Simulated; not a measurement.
# 6 CH3CN in a periodic box: molecular dynamics, part 3 of 3

The plan is to see how the packed molecules move, order and perhaps react. The start is relaxed first. Runs: 300 steps of 0.75 fs under a Langevin thermostat at 500 K; 400 steps of 0.5 fs under a Langevin thermostat at 500 K. The molecules were packed at random to 0.979 g/cm³.

DFT PBE+D3(BJ), plane waves, PAW, scalar-relativistic, no spin polarisation. Earlier steps stand in the parts before.

### Step 10. Snapshots as a file

Extended XYZ, with forces in eV/Å:

```xyz
36
Lattice="7.475 0.000 0.000 0.000 7.475 0.000 0.000 0.000 7.475" Properties=species:S:1:pos:R:3:forces:R:3 pbc="T T T" time_fs=66.5 T=490 dE=0.0700
C     5.027    5.441    3.667   -0.933    1.187    4.108
C     4.652    6.805    4.166    0.401   -2.285   -1.314
N     4.299    7.872    4.413   -0.200    0.972    0.645
H     4.984    4.731    4.535    0.141    0.554   -0.721
H     4.333    5.123    2.970   -1.312   -0.505   -1.704
H     5.994    5.493    3.307    1.874   -0.011   -0.960
C     0.589    2.768   -0.222   -1.726   -2.236    1.426
C     1.629    2.582    0.774    0.588    1.182    0.203
N     2.537    2.627    1.508   -0.876   -0.287   -0.302
H     0.928    2.752   -1.222    0.731   -0.212   -1.248
H    -0.206    1.931   -0.103    1.205    0.984   -0.321
H    -0.013    3.655   -0.140    0.153    0.552    0.577
C     6.324    5.635   -0.398   -0.713    1.547   -1.453
C     5.102    4.856   -0.631    0.227   -0.117    0.579
N     4.153    4.200   -0.803    0.479    0.401    0.004
H     6.188    6.687   -0.780   -0.355   -0.683    0.075
H     6.619    5.839    0.620    0.004   -0.552    0.688
H     7.144    5.278   -1.024    0.090   -0.334    0.130
C     5.585    2.147    2.262    0.819    1.264   -0.583
C     6.243    2.642    3.448    1.799   -0.738    1.401
N     6.835    2.874    4.438   -0.873    0.061   -1.325
H     5.600    2.995    1.525    0.003   -0.764    0.156
H     6.078    1.210    1.857   -0.737    0.908    0.649
H     4.563    2.104    2.593   -0.918   -0.794   -0.365
C     1.470    5.400    3.755   -1.246    0.267   -2.160
C     0.662    6.338    3.017   -0.059   -0.145    0.493
N     0.070    7.104    2.388   -0.323    0.412   -0.537
H     1.057    4.416    3.661   -0.332   -0.853    0.113
H     2.340    5.465    3.152    1.706   -0.237   -0.033
H     1.546    5.697    4.746    0.511    0.414    1.878
C     2.377   -0.022    6.818    1.564    0.070   -3.976
C     2.998   -0.511    7.968   -0.167    0.180    1.922
N     3.531   -0.808    8.959   -0.126   -0.092   -0.675
H     3.147    0.643    6.255   -0.878   -0.980    0.680
H     2.162   -0.840    6.075    0.569    0.317    0.705
H     1.494    0.559    6.721   -1.088    0.551    1.245
36
Lattice="7.475 0.000 0.000 0.000 7.475 0.000 0.000 0.000 7.475" Properties=species:S:1:pos:R:3:forces:R:3 pbc="T T T" time_fs=133.5 T=495 dE=-0.0288
C     5.129    5.353    3.747    0.776    0.691    0.443
C     4.808    6.737    4.191   -0.237   -0.899   -1.068
N     4.407    7.824    4.321    0.380   -0.489    0.342
H     5.233    4.628    4.551   -0.464    0.081    0.319
H     4.387    4.995    3.034   -0.070    0.098   -0.139
H     6.135    5.311    3.297   -0.601    0.400   -0.184
C     0.479    2.792   -0.315    1.770    0.243    0.055
C     1.505    2.750    0.773    2.656   -0.371    0.814
N     2.468    2.765    1.489   -3.403   -0.012   -2.001
H     0.739    2.287   -1.285    0.065    0.152    1.022
H    -0.484    2.487    0.024   -0.603   -0.414    0.109
H     0.425    3.845   -0.572   -0.155    0.343   -0.202
C     6.221    5.789   -0.395   -1.639    0.559    0.284
C     5.028    4.840   -0.581    1.410    0.811    0.221
N     4.123    4.159   -0.871    0.668    0.477    0.372
H     5.834    6.866   -0.508    0.511   -1.430   -0.010
H     6.802    5.768    0.549   -0.990   -0.320    0.166
H     7.005    5.576   -1.109   -0.105   -0.059   -0.915
C     5.676    2.252    2.018   -1.352    0.371   -1.387
C     6.328    2.554    3.227    0.319   -0.683    0.761
N     6.798    2.591    4.286    0.347    0.500    0.231
H     5.722    3.035    1.243   -0.259    0.064    0.505
H     6.054    1.355    1.570    0.784   -0.709   -0.077
H     4.626    1.966    2.180   -0.099    0.493    0.248
C     1.517    5.442    3.492    0.549   -0.008   -0.777
C     0.635    6.437    2.896   -0.062   -0.241    0.363
N    -0.187    7.162    2.503    0.687   -0.153   -0.196
H     1.280    4.426    3.091   -0.046    0.511    0.477
H     2.561    5.648    3.135   -0.764    0.038    0.478
H     1.440    5.490    4.595    0.050   -0.243   -0.499
C     2.410   -0.157    6.525   -2.223   -1.860    0.944
C     2.932   -0.588    7.786   -0.628    1.558   -2.155
N     3.465   -0.739    8.777    1.295   -0.841    2.716
H     2.990    0.508    5.964    0.974    1.347   -0.641
H     2.278   -1.056    5.956    0.396   -0.728   -0.771
H     1.352    0.105    6.645    0.064    0.724    0.153
36
Lattice="7.475 0.000 0.000 0.000 7.475 0.000 0.000 0.000 7.475" Properties=species:S:1:pos:R:3:forces:R:3 pbc="T T T" time_fs=200.0 T=445 dE=0.2943
C     5.101    5.496    3.546    0.001    0.493   -0.904
C     4.800    6.862    4.015   -0.468    1.065   -0.085
N     4.506    7.986    4.231    0.535   -2.211    0.090
H     4.818    4.681    4.252    0.028    0.599   -0.437
H     4.590    5.428    2.523    0.379   -0.091    1.372
H     6.188    5.456    3.323   -0.543   -0.078    0.295
C     0.511    2.998   -0.480    2.735   -2.262   -0.855
C     1.552    2.851    0.615   -0.337    0.232    1.287
N     2.263    2.775    1.566   -1.608    0.077   -2.627
H     0.996    2.757   -1.488   -0.172    0.105    1.191
H    -0.314    2.269   -0.492    0.143    0.256    0.658
H     0.183    3.979   -0.695   -0.254    1.016    0.534
C     6.173    5.796   -0.347   -0.557   -2.322    1.276
C     4.996    4.940   -0.639    4.382    3.703    1.734
N     4.076    4.336   -0.844   -4.288   -3.051   -1.236
H     5.913    6.849   -0.470    0.371   -0.030   -0.010
H     6.587    5.490    0.697   -0.824    0.983   -1.407
H     6.870    5.313   -1.030    0.646    1.117   -0.544
C     5.618    2.362    2.237   -1.098    2.792   -2.089
C     6.403    2.498    3.403    1.155    0.833    0.815
N     7.236    2.769    4.176   -0.866   -0.328   -0.288
H     5.685    3.360    1.552   -0.257   -1.879    1.725
H     6.091    1.661    1.626    0.965   -1.574   -1.033
H     4.573    2.047    2.279   -0.029    0.282    0.566
C     1.627    5.384    3.347   -0.903   -0.272   -0.867
C     0.749    6.450    2.806    2.620   -1.520    0.814
N     0.139    7.325    2.381   -1.068    1.020   -0.697
H     1.885    4.616    2.548   -0.413    0.787    0.814
H     2.580    5.716    3.781   -0.481    0.392   -0.116
H     0.994    4.894    4.099    0.407   -0.360    0.096
C     2.390   -0.093    6.489   -1.787   -0.600   -0.003
C     2.858   -0.357    7.815    2.857   -0.380    2.071
N     3.590   -0.629    8.710   -2.106    0.694   -1.742
H     2.913    0.718    6.008    0.148    0.625   -0.045
H     2.660   -0.996    5.931   -0.227   -0.118   -0.195
H     1.271    0.043    6.468    0.915    0.005   -0.159
```

Reading of run 2. Against a set 500 K the second half averages 450 K with a spread of 57 K (in equilibrium 36 atoms would scatter by about 68 K, over a far longer run). Over the second half H atoms stand 0.7 Å (root mean square) from where they began, and the farthest move is 1.6 Å.

### Step 11. Results

The summary covers parts 1 to 3.

```
                                    quantity                                    value
                     relaxation of the start  14 moves, 2.930 eV lower, not converged
                               run 1: length                     300 steps of 0.75 fs
     run 1: temperature, first and last step                            486 and 356 K
             run 1: temperature, second half            mean 454 K, from 318 to 548 K
        run 1: potential energy, second half  +55 meV/atom from this run's first step
run 1: mean square displacement, second half               H 1.1, N 0.257, C 0.142 Å²
                               run 2: length                      400 steps of 0.5 fs
     run 2: temperature, first and last step                            486 and 445 K
             run 2: temperature, second half            mean 450 K, from 320 to 627 K
        run 2: potential energy, second half   +4 meV/atom from this run's first step
run 2: mean square displacement, second half             H 0.465, C 0.108, N 0.089 Å²
```

In words: Mean temperatures of the second halves: 454 K, 450 K. In the last run: over the second half H atoms stand 0.7 Å (root mean square) from where they began, and the farthest move is 1.6 Å. Averages from a run of 200 fs with 36 atoms are rough. The nuclei move classically, without zero-point motion, which matters most for hydrogen. The settings are cheap ones for dynamics (low accuracy level or one k-point).

Time and hardware: 3 timed runs behind this (inputs of 36 atoms; 1 unconverged or failed) lasted 24 s to 8.1 min of wall time each, on one thread of Intel Xeon 6975P-C (Granite Rapids). Launch command: `dft run input.yaml --threads 1 --pin off --max-ram 3072MiB --backend cpu --events-out ev --progress --plain --runs-dir out`. The hosts were shared, so the times are rough. The program was a development build.
